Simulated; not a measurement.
# InGaN2: the cost of one run

Method: DFT PBEsol, scalar-relativistic, plane waves, PAW.

3 further runs of the same task are left out: 3 set aside as unsound or not needed. Runs told in other sessions of the task aren't counted.

## Step 1: The starting structure

The structure is trigonal, space group P3m1 (No. 156). Conventional cell: a = 3.354 Å, b = 3.354 Å, c = 5.501 Å, α = 90.00°, β = 90.00°, γ = 120.00°. In (site symmetry 3m) has 4 N at 2.10 to 2.17 Å in its first shell of neighbours. Ga (site symmetry 3m) is surrounded by 4 N at 1.92 to 2.02 Å. N (site symmetry 3m) has 1 Ga at 1.92 Å and 3 In at 2.10 Å in its first shell of neighbours. N (site symmetry 3m) has 3 Ga at 2.02 Å and 1 In at 2.17 Å in its first shell of neighbours.

Coordinates:

```cif
data_structure
_symmetry_space_group_name_H-M 'P 1'
_symmetry_Int_Tables_number 1
_cell_length_a 3.3538
_cell_length_b 3.3538
_cell_length_c 5.5006
_cell_angle_alpha 90.000
_cell_angle_beta 90.000
_cell_angle_gamma 120.000
_cell_volume 53.58
loop_
_atom_site_label
_atom_site_type_symbol
_atom_site_fract_x
_atom_site_fract_y
_atom_site_fract_z
_atom_site_occupancy
In1 In 0.00000 0.00000 0.99710 1
Ga1 Ga 0.66667 0.33333 0.49590 1
N1 N 0.66667 0.33333 0.14605 1
N2 N 0.00000 0.00000 0.60255 1
```

It goes back to an entry of the Materials Project, which need not be the stable form.

It is the result of an earlier relaxation at this level (volume 13.40 Å³/atom; gap on the mesh: 0.31 eV).

## Step 3: The grid

Rigid slide and opening across a plane, one cut a cell; the plane is (0 0 1) of the conventional cell, and the faces at the cut hold N and In.

- slide along a1 + 0 a2 (3.354 Å): 6 values from 0.000 to 0.833, periodic
- opening across the cut: 5 values from −0.25 to 2.20 Å

Nothing else is relaxed (rigid halves). Energies count from the perfect crystal. Points are written as (first, second).

(The set-up runs are not shown.)

## Step 4: The run at (0.000, −0.25 Å)

input.yaml reads:

```yaml
crystal:
  lattice:
    - [-3.3538133462, 0.0, 0.0]
    - [-1.6769066731, -2.9044875574, 0.0]
    - [0.0, 0.0, 10.7511161654]
  atoms:
    - { symbol: In, position: [0.0, 0.0, 0.1008934089] }
    - { symbol: In, position: [0.0, 0.0, 0.6125201087] }
    - { symbol: Ga, position: [0.6666666667, 0.6666666667, 0.8677197746] }
    - { symbol: Ga, position: [0.6666666667, 0.6666666667, 0.3560930748] }
    - { symbol: "N", position: [0.6666666667, 0.6666666667, 0.688724668] }
    - { symbol: "N", position: [0.6666666667, 0.6666666667, 0.1770979683] }
    - { symbol: "N", position: [0.0, 0.0, 0.9222834573] }
    - { symbol: "N", position: [0.0, 0.0, 0.4106567575] }
basis:
  ecutwfc: 520.0
kpoints:
  mp_grid: { grid: [11, 11, 3] }
hamiltonian:
  xc: pbesol
  pseudopotentials: { kind: paw, paw: { folder: soft_1 } }
scf:
  occupations: { method: gaussian, width: 0.03 }
output:
  forces: true
  stress: true
  eigenvalues: true
```

Launch:

```sh
$ dft run input.yaml --threads 2 --pin off --max-ram 4096MiB --backend cpu --events-out ev --progress --plain --runs-dir out
```

Q: Estimate wall time and peak memory on 2 threads of Arm Neoverse N1, shared host.

About 29 s, with a peak of 0.48 GiB.
